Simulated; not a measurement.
**H3O2Sn: rigid scan of one bond length from a Python script**

How does the energy of H3O2Sn change as one bond is stretched? The task is a rigid scan of one bond length, for H3O2Sn.

Program: an electronic-structure code, driven from Python. Level of theory: r2SCAN0/def2-SVP. These are calculated values, not measurements.

### 1 Starting point

Bond lengths: O1–Sn2 1.958 Å, Sn2–O3 1.954 Å, O1–H4 1.003 Å, Sn2–H5 1.748 Å, O3–H6 0.981 Å. Angles: O1–Sn2–O3 108.0°, O1–Sn2–H5 111.5°, O3–Sn2–H5 109.8°, Sn2–O1–H4 100.1°, Sn2–O3–H6 106.2°.

The script holds or builds the structure itself.

### 2 Script

scan_h3o2sn.py

```python
"""Potential curve of H3O2Sn along one bond."""

import dft as az
from ase import Atoms
import numpy as np

atoms = Atoms(["O", "Sn", "O", "H", "H", "H"], positions=[
    (-1.3462, -0.7683, -0.2377),
    (0.3295, 0.22, -0.4587),
    (1.3638, 0.0286, 1.1883),
    (-1.8101, -0.5221, -1.0926),
    (0.0365, 1.9135, -0.7802),
    (1.4685, -0.9356, 1.3348),
])
geometry = az.Crystal.molecule_from_ase(atoms)

symbols = [site.symbol for site in geometry.cartesian_sites]
start = np.array([site.position_ang for site in geometry.cartesian_sites])
axis = (start[5] - start[2]) / np.linalg.norm(start[5] - start[2])
moving = [5]
lengths, energies = [0.863, 0.902, 0.942, 0.981, 1.02, 1.059, 1.099, 1.157], []
for length in lengths:
    xyz = start.copy()
    xyz[moving] += (length - np.linalg.norm(start[5] - start[2])) * axis
    point = az.Crystal.molecule()
    for symbol, place in zip(symbols, xyz):
        point = point.atom(symbol, place.tolist())
    job = point.calculation()
    job = job.basis(gaussian="def2-SVP")
    job = job.functional("R2SCAN0")
    job = job.spin("collinear", total=1)
    job = job.accuracy("medium")
    r = job.run(threads=1, pin="off").report
    energies.append(r["free_energy_ev"])
    print(f"r = {length:6.3f} A  E = {energies[-1]:.5f} eV  <S^2> = {abs(r['mean_field']['state']['spin_squared']):.3f}")

# quartic fit about the minimum
fit = np.polynomial.Polynomial.fit(lengths, np.array(energies) - min(energies), 4).convert()
roots = [r.real for r in fit.deriv().roots() if abs(r.imag) < 1e-9 and fit.deriv(2)(r.real) > 0]
r_e = min(roots, key=lambda r: abs(r - lengths[int(np.argmin(energies))]))
print(f"minimum of the fit at {r_e:.4f} A, force constant {fit.deriv(2)(r_e):.2f} eV/A^2")
```

### 3 What the engine is handed

The package turns the script's settings into the engine's input (first run):

```yaml
crystal:
  periodic: [false, false, false]
  atoms:
    - { symbol: O, position_ang: [-1.3462, -0.7683, -0.2377] }
    - { symbol: Sn, position_ang: [0.3295, 0.22, -0.4587] }
    - { symbol: O, position_ang: [1.3638, 0.0286, 1.1883] }
    - { symbol: H, position_ang: [-1.8101, -0.5221, -1.0926] }
    - { symbol: H, position_ang: [0.0365, 1.9135, -0.7802] }
    - { symbol: H, position_ang: [1.4559183224232393, -0.8197332042071379, 1.317195264899757] }
accuracy: medium
basis:
  gaussian:
    orbitals: def2-SVP
hamiltonian:
  xc: r2scan0
magnetization:
  spin_polarized: true
  initial_magnetization: 1.0
```

### 4 Running it

Run with:

```console
$ python scan_h3o2sn.py
```

The log of the run:

```text
r =  0.863 A  E = -9968.65591 eV  <S^2> = 0.757
r =  0.902 A  E = -9968.87744 eV  <S^2> = 0.757
r =  0.942 A  E = -9968.97663 eV  <S^2> = 0.757
r =  0.981 A  E = -9968.97776 eV  <S^2> = 0.757
r =  1.020 A  E = -9968.90703 eV  <S^2> = 0.757
r =  1.059 A  E = -9968.78188 eV  <S^2> = 0.757
r =  1.099 A  E = -9968.61131 eV  <S^2> = 0.757
r =  1.157 A  E = -9968.31077 eV  <S^2> = 0.757
minimum of the fit at 0.9616 A, force constant 54.33 eV/A^2
```

Wall time 56 s (1 thread of Arm Neoverse V1, shared host); peak memory 0.28 GiB.

### 5 What changed from run to run

The engine's inputs for some of the other runs:

Run 4, against run 1:

```diff
@@ -9 +9 @@
-    - { symbol: H, position_ang: [1.4559183224232393, -0.8197332042071379, 1.317195264899757] }
+    - { symbol: H, position_ang: [1.468513875199534, -0.9357277790581718, 1.334819414677476] }
```

Run 7, against run 1:

```diff
@@ -9 +9 @@
-    - { symbol: H, position_ang: [1.4559183224232393, -0.8197332042071379, 1.317195264899757] }
+    - { symbol: H, position_ang: [1.4811094279758283, -1.0517223539092058, 1.3524435644551946] }
```

Run 8, against run 1:

```diff
@@ -9 +9 @@
-    - { symbol: H, position_ang: [1.4559183224232393, -0.8197332042071379, 1.317195264899757] }
+    - { symbol: H, position_ang: [1.4873004623912953, -1.1087366364631037, 1.361106282142548] }
```

### 6 Run by run

One row for each of the 8 runs:

```
run  distance (Å)  energy from run 4 (eV)  <S²>  SCF cycles  CPU time (s)
  1          0.86                  0.3219  0.76          20           6.8
  2          0.90                  0.1003  0.76          22           7.3
  3          0.94                  0.0011  0.76          22           7.3
  4          0.98                  0.0000  0.76          20           6.8
  5          1.02                  0.0707  0.76          20           6.7
  6          1.06                  0.1959  0.76          21           6.9
  7          1.10                  0.3665  0.76          20           6.8
  8          1.16                  0.6670  0.76          20           6.9
```

### 7 Results

```
                        quantity     value
bond length at the fit's minimum  0.9616 Å
                   runs compared         8
                 range of energy  0.667 eV
      lowest point, distance (Å)      0.98
```

The curve has its lowest point inside the range, at 0.98. The ends stand 0.322 and 0.667 eV above it. Notes:
- The rest of the molecule is held rigid at a force-field or estimated start geometry, and the basis set is modest; single-reference methods fail as a bond breaks.
- def2 sets replace the cores of elements past krypton by effective core potentials.
- The run takes the species as open-shell (spin multiplicity 2), which needn't be its ground state.
- Spin-orbit coupling of the heavy open-shell atom is left out.
